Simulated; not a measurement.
# Cu2S: the cost of one run

Computed with an electronic-structure code (DFT PBE, scalar-relativistic, plane waves, PAW, unless a step's input says otherwise).

1 further run of the same task is left out (set aside as unsound or not needed).

## Step 1: The system as given

It takes space group Fd-3m (No. 227, cubic). Conventional cell: a = 9.884 Å, b = 9.884 Å, c = 9.884 Å, α = 90.00°, β = 90.00°, γ = 90.00°. Around Cu (site symmetry -3m) lie 2 S at 2.14 Å. Around S (site symmetry -43m) lie 4 Cu at 2.14 Å.

Coordinates:

```
CELL_PARAMETERS angstrom
0.00000 4.94183 4.94183
4.94183 0.00000 4.94183
4.94183 4.94183 0.00000
ATOMIC_POSITIONS crystal
Cu 0.62500 0.62500 0.62500
Cu 0.62500 0.62500 0.12500
Cu 0.62500 0.12500 0.62500
Cu 0.12500 0.62500 0.62500
S 0.75000 0.75000 0.75000
S 0.50000 0.50000 0.50000
```

The cell was relaxed beforehand at this level, from a generated guess; it is a trial structure. At a tolerance of 0.02 Å it has space group Fd-3m (No. 227); it has 40.23 Å³/atom, an uncorrected energy of -0.02 eV/atom over the elements.

## Step 2: Bands, states and charges

Contents of input.yaml:

```yaml
crystal:
  lattice:
    - [0.0, 4.9418296335, 4.9418296335]
    - [4.9418296335, 0.0, 4.9418296335]
    - [4.9418296335, 4.9418296335, 0.0]
  atoms:
    - { symbol: Cu, position: [0.625, 0.625, 0.625] }
    - { symbol: Cu, position: [0.625, 0.625, 0.125] }
    - { symbol: Cu, position: [0.625, 0.125, 0.625] }
    - { symbol: Cu, position: [0.125, 0.625, 0.625] }
    - { symbol: S, position: [0.75, 0.75, 0.75] }
    - { symbol: S, position: [0.5, 0.5, 0.5] }
basis:
  ecutwfc: 420
kpoints:
  mp_grid: { grid: [6, 6, 6] }
  band_path:
    path:
      - [[0.0, 0.0, 0.0], [0.5, 0.0, 0.5], [0.625, 0.25, 0.625]]
      - [[0.375, 0.375, 0.75], [0.0, 0.0, 0.0], [0.5, 0.5, 0.5], [0.5, 0.25, 0.75], [0.5, 0.0, 0.5]]
    npoints: 14
hamiltonian:
  xc: pbe
scf:
  occupations: { method: gaussian, width: 0.02 }
  n_extra_bands: 15
output:
  forces: true
  stress: true
  eigenvalues: true
  populations: true
  dos: { projected: true, de: 0.02, nscf_kmesh: { grid: [9, 9, 9] } }
  bader: true
  write_density: true
  write_potential: true
  elf: true
  volumetric_format: npy
```

Started as:

```sh
$ dft run input.yaml --threads 1 --pin off --max-ram 2560MiB --backend cpu --events-out ev --progress --plain --runs-dir out
```

What time and memory should one allow on 1 thread of Arm Neoverse V1, shared host?

About 2.1 min, with a peak of 0.85 GiB.
